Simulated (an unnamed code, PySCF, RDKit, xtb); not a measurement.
**MoH2Cl2O2F2: ranking a sample of isomers**

A sample of isomers of MoH2Cl2O2F2 is drawn. Aim: find which of them has the lowest free energy at 298.15 K, then its properties. The sample is small against all isomers, and the most stable one of this formula need not be in it. One structure proposed beforehand is put among the starts (marked given), to see whether the search confirms or beats it.

The funnel: GFN2-xTB relaxations, single points with a density functional, relaxations at PBE0-D4/def2-SVP, harmonic vibrations (at GFN2-xTB), and a last energy at a higher level. All values are calculated.

1 further run of the same task is left out (set aside as unsound or not needed).

## 1. Possible bonding patterns

Isomers were drawn by moving bonds and hydrogen atoms under normal valences; this is a sample, not all of them. O–O, O–halogen and N–halogen bonds and N–N–N chains are not drawn. That gives 1 candidate.

| label | SMILES | spin |
| --- | --- | --- |
| c068 | [OH][Mo]([OH])([F])([F])([Cl])[Cl] | singlet |

Candidates are built by distance geometry, with a force field where one applies, in up to four conformers (letters a to d). 6 more come from a given structure, shaken or with two atoms exchanged.

## 2. Search with GFN2-xTB

All 10 starts are relaxed the same way. One of them, c100 (given structure with two atoms exchanged), in full:

File start.xyz:

```xyz
9
c100
Cl    -1.797350     1.205820     0.946600
Cl     1.700970    -0.490590    -1.563490
F     -0.955130     0.551570    -1.702330
F     -0.739100    -1.343440    -0.124500
Mo    -0.033780     0.240410    -0.210890
O      0.614650     1.885810    -0.420730
O      0.915660     0.064710     1.232380
H     -1.185600    -2.194420    -0.168540
H      1.479670     0.080120     2.011510
```

Run with:

```
$ xtb start.xyz --gfn 2 --opt
```

Standard output, cut to the lines that bear on the results:

```text
* xtb version 6.7.1
[...]
          :  # basis functions                  48          :
[...]
          :  # electrons                        48          :
[...]
          :  Hamiltonian                  GFN2-xTB          :
[...]
          :  net charge                          0          :
          :  unpaired electrons                  0          :
[...]
   *** convergence criteria satisfied after 15 iterations ***
[...]
   *** GEOMETRY OPTIMIZATION CONVERGED AFTER 35 ITERATIONS ***
[...]
   *** convergence criteria satisfied after 3 iterations ***
[...]
         ::                     SUMMARY                     ::
         :::::::::::::::::::::::::::::::::::::::::::::::::::::
         :: total energy             -29.965332646106 Eh    ::
         :: gradient norm              0.000597169927 Eh/a0 ::
         :: HOMO-LUMO gap              3.267532107580 eV    ::
         ::.................................................::
         :: SCC energy               -30.046949750972 Eh    ::
         :: -> isotropic ES            0.156349259898 Eh    ::
         :: -> anisotropic ES         -0.002448133079 Eh    ::
         :: -> anisotropic XC         -0.006112506924 Eh    ::
         :: -> dispersion             -0.008894189947 Eh    ::
         :: repulsion energy           0.081617104866 Eh    ::
         :: add. restraining           0.000000000000 Eh    ::
         :: total charge               0.000000000000 e     ::
         :::::::::::::::::::::::::::::::::::::::::::::::::::::
[...]
        24        2.0000           -0.4444219             -12.0933 (HOMO)
        25                         -0.3243423              -8.8258 (LUMO)
[...]
     #   Z          covCN         q      C6AA      α(0)
     1  17          0.838    -0.213   105.797    15.735
     2  17          0.838    -0.217   105.927    15.745
     3   9          0.741    -0.350    12.909     4.243
     4   9          0.836    -0.331    12.676     4.206
     5  42          4.111     1.214   323.088    36.969
     6   8          0.804    -0.456    22.860     6.409
     7   8          1.610    -0.475    22.387     6.386
     8   1          0.740     0.450     0.412     1.014
     9   1          0.806     0.377     0.528     1.141
[...]
     #   Z sym  total        # sym  WBO       # sym  WBO       # sym  WBO
 ---------------------------------------------------------------------------
     1  17      1.360 --     5      1.123
     2  17      1.353 --     5      1.117
     3   9      1.146 --     5      0.965
     4   9      1.013 --     8      0.793     5      0.175
     5  42      6.802 --     6      2.096     7      1.285     1      1.123
                             2      1.117     3      0.965     4      0.175
     6   8      2.386 --     5      2.096
     7   8      2.342 --     5      1.285     9      0.816
     8   1      0.797 --     4      0.793
     9   1      0.858 --     7      0.816
 ---------------------------------------------------------------------------
[...]
molecular dipole:
                 x           y           z       tot (Debye)
 q only:       -0.004      -1.576       1.041
   full:       -0.080      -1.715       1.017       5.071
molecular quadrupole (traceless):
[...]
          | TOTAL ENERGY              -29.965332646106 Eh   |
          | GRADIENT NORM               0.000597169927 Eh/α |
          | HOMO-LUMO GAP               3.267532107580 eV   |
           -------------------------------------------------
[...]
```

## 3. Distinct minima at GFN2-xTB

10 of the 10 relaxations converged; 3 ended on a minimum already found. 7 distinct structures remain:

| label | start | SMILES after | spin | energy (kcal/mol) | note |
| --- | --- | --- | --- | --- | --- |
| c709 | altered | [OH][Mo]([OH])([F])([F])([Cl])[Cl] | singlet | 0.0 |  |
| c068c | drawn | [OH][Mo]([OH])([F])([F])([Cl])[Cl] | singlet | 4.7 |  |
| c925 | altered | [OH][Mo]([OH])([F])([F])([Cl])[Cl] | singlet | 5.6 |  |
| c275 | altered | [ClH].[O][Mo]([OH])([F])([F])[Cl] ‡ | singlet | 26.8 | loosely bound |
| c100 | altered | [FH].[O][Mo]([OH])([F])([Cl])[Cl] ‡ | singlet | 42.2 | fell apart |
| c629 | altered | [FH].[O][Mo]([OH])([F])([Cl])[Cl] ‡ | singlet | 52.8 | fell apart |
| c021 | altered | [OH][MoH]([F])([Cl])([Cl])[O][F] ‡ | singlet | 85.9 |  |

‡ marks the bonded skeleton alone, with all bonds drawn single: no Lewis structure was assigned that passes a check against the bond lengths.

## 4. Single points on the low minima

A choice of the minima (the low ones first, few conformers of a pattern, up to a cap) and the lowest that fell apart get a single point at r2SCAN-D4/def2-SVP on the tight-binding geometry, and one at HF/STO-3G for comparison. The lowest singlets are also tried as triplets at the same geometry (label ending in t). Within 30 kcal/mol but not screened, among others: c925. The first, c709:

File input.yaml:

```yaml
crystal:
  periodic: [false, false, false]
  atoms:
    - {symbol: Cl, position_ang: [-1.689297, 1.604467, 0.946434]}
    - {symbol: Cl, position_ang: [1.524089, -0.505010, -1.627901]}
    - {symbol: F, position_ang: [-0.982878, 0.849763, -1.711843]}
    - {symbol: F, position_ang: [0.760796, 1.987257, -0.465013]}
    - {symbol: Mo, position_ang: [-0.076222, 0.433356, -0.237644]}
    - {symbol: O, position_ang: [-0.966227, -1.053929, -0.130210]}
    - {symbol: O, position_ang: [0.874299, 0.144391, 1.186368]}
    - {symbol: H, position_ang: [-1.514360, -1.843838, -0.166905]}
    - {symbol: H, position_ang: [1.446538, 0.075656, 1.956675]}
basis:
  gaussian: {orbitals: def2-SVP}
hamiltonian: {xc: {name: r2SCAN}, dispersion: d4}
scf: {lower_state_search: off}
output: {orbitals: {seedname: orbitals}}
```

Run with:

```
$ dft run input.yaml --threads 2 --pin off --max-ram 6090MiB --events-out events.jsonl --progress --plain --runs-dir runs
```

Standard output, cut to the lines that bear on the results:

```text
Warning: RAYON_NUM_THREADS=2 ignored (pool sized by the plan → 2); use --threads N
Functional definition: r2SCAN
  name "r2SCAN"
[...]
1391 factors; their error is unknown
[...]
mean field -36446.71255200 eV, -1339.3919818170 hartree, gradient 9.9e-6 eV, S^2 0.000000; 0 other end points of the search recorded, 0 dependent functions left out
reference -36446.71257929 eV, -1339.3919828200 hartree; 42, 42 occupied and 91, 91 virtual orbitals, 1391 factors
Total energy: -36446.78808466 eV, -1339.3947575909 hartree
Checks for a lower state left out: stability, starts, cluster_reference, orbital_swaps, neighbouring_geometries, increment
```

Wall time 4.5 s (2 threads of Arm Neoverse V1, shared host); peak memory 0.18 GiB.

Relative energies in kcal/mol, each column from its lowest structure that stays in one piece:

| label | SMILES | spin | GFN2-xTB | HF/STO-3G | r2SCAN-D4/def2-SVP |
| --- | --- | --- | --- | --- | --- |
| c100 | [FH].[O][Mo]([OH])([F])([Cl])[Cl] ‡ | singlet | 42.2 | -9.2 | -10.0 |
| c275 | [ClH].[O][Mo]([OH])([F])([F])[Cl] ‡ | singlet | 26.8 | 19.5 | -0.4 |
| c709 | [OH][Mo]([OH])([F])([F])([Cl])[Cl] | singlet | 0.0 | 0.0 | 0.0 |
| c068c | [OH][Mo]([OH])([F])([F])([Cl])[Cl] | singlet | 4.7 | 16.7 | 5.4 |
| c709t | [OH][Mo]([OH])([F])([F])([Cl])[Cl] | triplet | – | – | 68.5 |
| c275t | [ClH].[O][Mo]([OH])([F])([F])[Cl] ‡ | triplet | – | – | 90.1 |
| c021 | [OH][MoH]([F])([Cl])([Cl])[O][F] ‡ | singlet | 85.9 | 89.7 | 129.7 |

‡ marks the bonded skeleton alone, with all bonds drawn single: no Lewis structure was assigned that passes a check against the bond lengths.

Measured from c709, GFN2-xTB misplaces c021 by 44 kcal/mol against r2SCAN-D4/def2-SVP, so minima dropped on its energies alone could hide the lowest isomer.

## 5. Relaxing the best candidates

3 candidates are relaxed at PBE0-D4/def2-SVP (chosen among the lowest in one piece). The first, c709:

Edit input.yaml of step 4 so:

```diff
@@ -1 +1,3 @@
+basis:
+  gaussian: {orbitals: def2-SVP}
 crystal:
@@ -12,6 +14,4 @@
     - {symbol: H, position_ang: [1.446538, 0.075656, 1.956675]}
-basis:
-  gaussian: {orbitals: def2-SVP}
-hamiltonian: {xc: {name: r2SCAN}, dispersion: d4}
-scf: {lower_state_search: off}
-output: {orbitals: {seedname: orbitals}}
+scf: {lower_state_search: "off"}
+hamiltonian: {xc: pbe0, dispersion: d4}
+relax: {f_tol: 0.006}
```

Run with:

```
$ dft run input.yaml --threads 2 --pin off --max-ram 6090MiB --events-out events.jsonl --progress --plain --runs-dir runs
```

Standard output, cut to the lines that bear on the results:

```text
Warning: RAYON_NUM_THREADS=2 ignored (pool sized by the plan → 2); use --threads N
[...]
Functional definition: PBE0
  name "PBE0"
[...]
1369 factors; integrals over basis functions are off by at most 2.0e-4 eV
[...]
mean field -36432.49156867 eV, -1338.8693703190 hartree, gradient 2.5e-6 eV, S^2 0.000000; 0 other end points of the search recorded, 0 dependent functions left out
[...]
reference -36432.49162588 eV, -1338.8693724213 hartree; 42, 42 occupied and 91, 91 virtual orbitals, 1369 factors
relax step   1: F+E_penalty+E_count = -36432.76235815 eV  Δ(F+E_penalty+E_count) = +0.000e0 eV  max|allowed force component| = 2.925e0 eV/Å  Δτ_max = 0.0000 Å  (20 SCF iters, accepted)
[...]
relax step   4: F+E_penalty+E_count = -36433.17307735 eV  Δ(F+E_penalty+E_count) = -2.474e-2 eV  max|allowed force component| = 2.782e-1 eV/Å  Δτ_max = 0.0885 Å  (24 SCF iters, accepted)
[...]
Atom 0 at    -1.684620     1.504830     1.036534 Å, force    -0.000669     0.000566     0.000396 eV/Å
Atom 1 at     1.529488    -0.607279    -1.539666 Å, force     0.000164     0.000208    -0.000413 eV/Å
Atom 2 at    -1.004849     0.807242    -1.701578 Å, force    -0.000394     0.000467    -0.001052 eV/Å
Atom 3 at     0.783389     1.970678    -0.426048 Å, force     0.000618     0.000599     0.000051 eV/Å
Atom 4 at    -0.074629     0.351227    -0.167780 Å, force     0.000493    -0.002590     0.001429 eV/Å
Atom 5 at    -1.021962    -1.198743    -0.080364 Å, force    -0.000046     0.001006    -0.000577 eV/Å
Atom 6 at     0.934240     0.073778     1.319069 Å, force    -0.000175     0.000495    -0.000615 eV/Å
Atom 7 at    -1.712510    -1.689153    -0.544335 Å, force    -0.000335    -0.000888     0.000303 eV/Å
Atom 8 at     1.628190     0.479533     1.854129 Å, force     0.000342     0.000138     0.000478 eV/Å
Dipole moment:     0.019988    -0.549121     0.475030 e Å
Checks for a lower state left out: stability, starts, cluster_reference, orbital_swaps, neighbouring_geometries, increment
```

It took 56 s on 2 threads of Arm Neoverse V1, shared host; peak memory 0.31 GiB.

Energy change by step (eV): 0.0000, -0.3672, -0.3860, -0.4107, -0.3788, -0.4401, -0.4677, -0.4837, -0.4850, -0.4856, -0.4856, -0.4857.

After the run. Bond lengths: Cl1–Mo5 2.318 Å, Cl2–Mo5 2.318 Å, F3–Mo5 1.851 Å, F4–Mo5 1.851 Å, Mo5–O6 1.819 Å, Mo5–O7 1.818 Å, O6–H8 0.966 Å, O7–H9 0.966 Å. Some angles: Cl1–Mo5–Cl2 173.6°, Cl1–Mo5–F3 87.6°, Cl1–Mo5–F4 87.7°, Cl1–Mo5–O6 92.1°, Cl1–Mo5–O7 92.1°, Cl2–Mo5–F3 87.7°, Cl2–Mo5–F4 87.6°, Cl2–Mo5–O6 92.1°, Cl2–Mo5–O7 92.1°, F3–Mo5–F4 84.4°.

## 6. The relaxed candidates

| label | spin | r2SCAN-D4/def2-SVP (kcal/mol) | PBE0-D4/def2-SVP, relaxed (kcal/mol) | time | note |
| --- | --- | --- | --- | --- | --- |
| c275 | singlet | -0.4 | 0.0 | 3 min | fell apart ([ClH].[O][Mo]([OH])([F])([F])[Cl] ‡) |
| c709 | singlet | 0.0 | 14.5 | 56 s |  |
| c068c | singlet | 5.4 | 16.3 | 59 s |  |

‡ marks the bonded skeleton alone, with all bonds drawn single: no Lewis structure was assigned that passes a check against the bond lengths.

c275: Bond lengths: Cl1–Mo5 2.362 Å, F3–Mo5 1.841 Å, F4–Mo5 1.842 Å, Mo5–O6 1.819 Å, Mo5–O7 1.639 Å, O6–H8 0.982 Å, Cl2–H9 1.304 Å. Some angles: Cl1–Mo5–F3 148.1°, Cl1–Mo5–F4 82.0°, Cl1–Mo5–O6 86.4°, Cl1–Mo5–O7 104.8°, F3–Mo5–F4 84.8°, F3–Mo5–O6 91.3°, F3–Mo5–O7 106.7°, F4–Mo5–O6 150.9°, F4–Mo5–O7 105.1°, O6–Mo5–O7 103.7°.

c709: Bond lengths: Cl1–Mo5 2.318 Å, Cl2–Mo5 2.318 Å, F3–Mo5 1.851 Å, F4–Mo5 1.851 Å, Mo5–O6 1.819 Å, Mo5–O7 1.818 Å, O6–H8 0.966 Å, O7–H9 0.966 Å. Some angles: Cl1–Mo5–Cl2 173.6°, Cl1–Mo5–F3 87.6°, Cl1–Mo5–F4 87.7°, Cl1–Mo5–O6 92.1°, Cl1–Mo5–O7 92.1°, Cl2–Mo5–F3 87.7°, Cl2–Mo5–F4 87.6°, Cl2–Mo5–O6 92.1°, Cl2–Mo5–O7 92.1°, F3–Mo5–F4 84.4°.

c068c: Bond lengths: Cl1–Mo5 2.329 Å, Cl2–Mo5 2.329 Å, F3–Mo5 1.845 Å, F4–Mo5 1.845 Å, Mo5–O6 1.820 Å, Mo5–O7 1.820 Å, O6–H8 0.967 Å, O7–H9 0.967 Å. Some angles: Cl1–Mo5–Cl2 84.0°, Cl1–Mo5–F3 89.4°, Cl1–Mo5–F4 89.4°, Cl1–Mo5–O6 171.2°, Cl1–Mo5–O7 87.1°, Cl2–Mo5–F3 89.4°, Cl2–Mo5–F4 89.4°, Cl2–Mo5–O6 87.2°, Cl2–Mo5–O7 171.2°, F3–Mo5–F4 178.3°.

## 7. Are they minima? Harmonic frequencies

The lowest few in one piece go on as finalists (c275 drops out). In this search the thermal terms come from GFN2-xTB at its own nearest minimum. The first, c709:

File start.xyz:

```xyz
9
c709
Cl    -1.684620     1.504830     1.036534
Cl     1.529488    -0.607279    -1.539666
F     -1.004849     0.807242    -1.701578
F      0.783389     1.970678    -0.426048
Mo    -0.074629     0.351227    -0.167780
O     -1.021962    -1.198743    -0.080364
O      0.934240     0.073778     1.319069
H     -1.712510    -1.689153    -0.544335
H      1.628190     0.479533     1.854129
```

Run with:

```
$ xtb start.xyz --gfn 2 --ohess tight
```

Standard output, cut to the lines that bear on the results:

```text
* xtb version 6.7.1
[...]
          :  # basis functions                  48          :
[...]
          :  # electrons                        48          :
[...]
          :  Hamiltonian                  GFN2-xTB          :
[...]
          :  net charge                          0          :
          :  unpaired electrons                  0          :
[...]
   *** convergence criteria satisfied after 15 iterations ***
[...]
   *** GEOMETRY OPTIMIZATION CONVERGED AFTER 16 ITERATIONS ***
[...]
   *** convergence criteria satisfied after 3 iterations ***
[...]
         ::                     SUMMARY                     ::
         :::::::::::::::::::::::::::::::::::::::::::::::::::::
         :: total energy             -30.032503551622 Eh    ::
         :: gradient norm              0.000624320888 Eh/a0 ::
         :: HOMO-LUMO gap              2.993761733165 eV    ::
         ::.................................................::
         :: SCC energy               -30.103395127443 Eh    ::
         :: -> isotropic ES            0.160729234291 Eh    ::
         :: -> anisotropic ES         -0.006728758631 Eh    ::
         :: -> anisotropic XC         -0.007239994402 Eh    ::
         :: -> dispersion             -0.009031031700 Eh    ::
         :: repulsion energy           0.070891575821 Eh    ::
         :: add. restraining           0.000000000000 Eh    ::
         :: total charge              -0.000000000000 e     ::
         :::::::::::::::::::::::::::::::::::::::::::::::::::::
[...]
        24        2.0000           -0.4401392             -11.9768 (HOMO)
        25                         -0.3301205              -8.9830 (LUMO)
[...]
molecular dipole:
                 x           y           z       tot (Debye)
 q only:        0.052      -1.634       1.407
   full:        0.051      -1.641       1.414       5.508
molecular quadrupole (traceless):
[...]
          | TOTAL ENERGY              -30.032503551648 Eh   |
          | TOTAL ENTHALPY            -29.989319042955 Eh   |
          | TOTAL FREE ENERGY         -30.035555691616 Eh   |
          | GRADIENT NORM               0.000624403708 Eh/α |
[...]
```

## 8. Thermal terms of the finalists

As xtb prints them, at 298.15 K, with its own treatment of low modes:

| label | SMILES | spin | lowest mode (cm⁻¹) | zero-point (kcal/mol) | G − E (kcal/mol) |
| --- | --- | --- | --- | --- | --- |
| c709 | [OH][Mo]([OH])([F])([F])([Cl])[Cl] | singlet | 109 | 20.1 | -1.9 |
| c068c | [OH][Mo]([OH])([F])([F])([Cl])[Cl] | singlet | 125 | 19.8 | -1.9 |

## 9. Energies at the top level

Single points at CCSD(T)/def2-SVP + MP2/def2-TZVPP - MP2/def2-SVP on the refined geometries decide the order.

c709, CCSD(T)/def2-SVP:

File input.yaml:

```yaml
crystal:
  periodic: [false, false, false]
  atoms:
    - {symbol: Cl, position_ang: [-1.684620, 1.504830, 1.036534]}
    - {symbol: Cl, position_ang: [1.529488, -0.607279, -1.539666]}
    - {symbol: F, position_ang: [-1.004849, 0.807242, -1.701578]}
    - {symbol: F, position_ang: [0.783389, 1.970678, -0.426048]}
    - {symbol: Mo, position_ang: [-0.074629, 0.351227, -0.167780]}
    - {symbol: O, position_ang: [-1.021962, -1.198743, -0.080364]}
    - {symbol: O, position_ang: [0.934240, 0.073778, 1.319069]}
    - {symbol: H, position_ang: [-1.712510, -1.689153, -0.544335]}
    - {symbol: H, position_ang: [1.628190, 0.479533, 1.854129]}
basis:
  gaussian:
    orbitals: def2-SVP
correlation:
  method: ccsd_t
  frozen_orbitals: {O: 1, F: 1, Mo: 0, Cl: 5, H: 0}
```

Run with:

```
$ dft run input.yaml --threads 2 --pin off --max-ram 6090MiB --events-out events.jsonl --progress --plain --runs-dir runs
```

Standard output, cut to the lines that bear on the results:

```text
Warning: RAYON_NUM_THREADS=2 ignored (pool sized by the plan → 2); use --threads N
Functional definition: HF
  name "HF"
[...]
1257 factors; integrals over basis functions are off by at most 1.0e-3 eV
[...]
mean field -36347.86260419 eV, -1335.7593132379 hartree, gradient 2.4e-6 eV, S^2 0.000000; 0 other end points of the search recorded, 0 dependent functions left out
14 core orbitals not correlated: weight in the atoms' cores, before any rotation towards them, 1.000 or more for the frozen orbitals, at most 0.000 for the correlated occupied ones
reference -36347.86260419 eV, -1335.7593132379 hartree; 28, 28 occupied and 91, 91 virtual orbitals, 1257 factors
second order -40.57844408 eV of doubles, -0.00000000 eV of singles
cycle   1  -37.06622707 eV  change     3.5e0 eV  update   3.6e-1
[...]
cycle  15  -39.47234276 eV  change    1.3e-5 eV  update   7.5e-6
perturbative correction -1.83479448 eV, -0.0674274533 hartree
Total energy: -36389.16974143 eV, -1337.2773225326 hartree
```

Run time: 83 s. Hardware: 2 threads of Arm Neoverse V1, shared host; peak memory 1.1 GiB.

## 10. c709 at MP2/def2-TZVPP

Edit input.yaml of step 9 so:

```diff
@@ -1 +1,4 @@
+basis:
+  gaussian:
+    orbitals: def2-TZVPP
 crystal:
@@ -12,7 +15,4 @@
     - {symbol: H, position_ang: [1.628190, 0.479533, 1.854129]}
-basis:
-  gaussian:
-    orbitals: def2-SVP
 correlation:
-  method: ccsd_t
+  method: mp2
   frozen_orbitals: {O: 1, F: 1, Mo: 0, Cl: 5, H: 0}
```

Run with:

```
$ dft run input.yaml --threads 2 --pin off --max-ram 6090MiB --events-out events.jsonl --progress --plain --runs-dir runs
```

Standard output:

```text
Warning: RAYON_NUM_THREADS=2 ignored (pool sized by the plan → 2); use --threads N
[... 2 set-up lines as earlier in the session ...]
  exchange = exact_x
  correlation = 0
1878 factors; integrals over basis functions are off by at most 6.3e-4 eV
mean field evaluation 1: about -36355.9144 eV, gradient 8.7e1 eV
mean field evaluation 2: about -36356.3165 eV, gradient 8.8e1 eV
mean field evaluation 4: about -36369.4745 eV, gradient 1.1e1 eV
mean field evaluation 8: about -36369.7422 eV, gradient 1.5e0 eV
mean field evaluation 16: about -36369.7519 eV, gradient 1.9e-6 eV
mean field -36369.75190263 eV, -1336.5637301184 hartree, gradient 2.0e-6 eV, S^2 0.000000; 0 other end points of the search recorded, 0 dependent functions left out
14 core orbitals not correlated: weight in the atoms' cores, before any rotation towards them, 1.000 or more for the frozen orbitals, at most 0.000 for the correlated occupied ones
reference -36369.75190263 eV, -1336.5637301184 hartree; 28, 28 occupied and 250, 250 virtual orbitals, 1878 factors
second order -54.24934152 eV of doubles, -0.00000000 eV of singles
Total energy: -36424.00124415 eV, -1338.5573566477 hartree
```

Wall time 16 s (2 threads of Arm Neoverse V1, shared host); peak memory 0.94 GiB.

(Continued in part 2 of 2.)
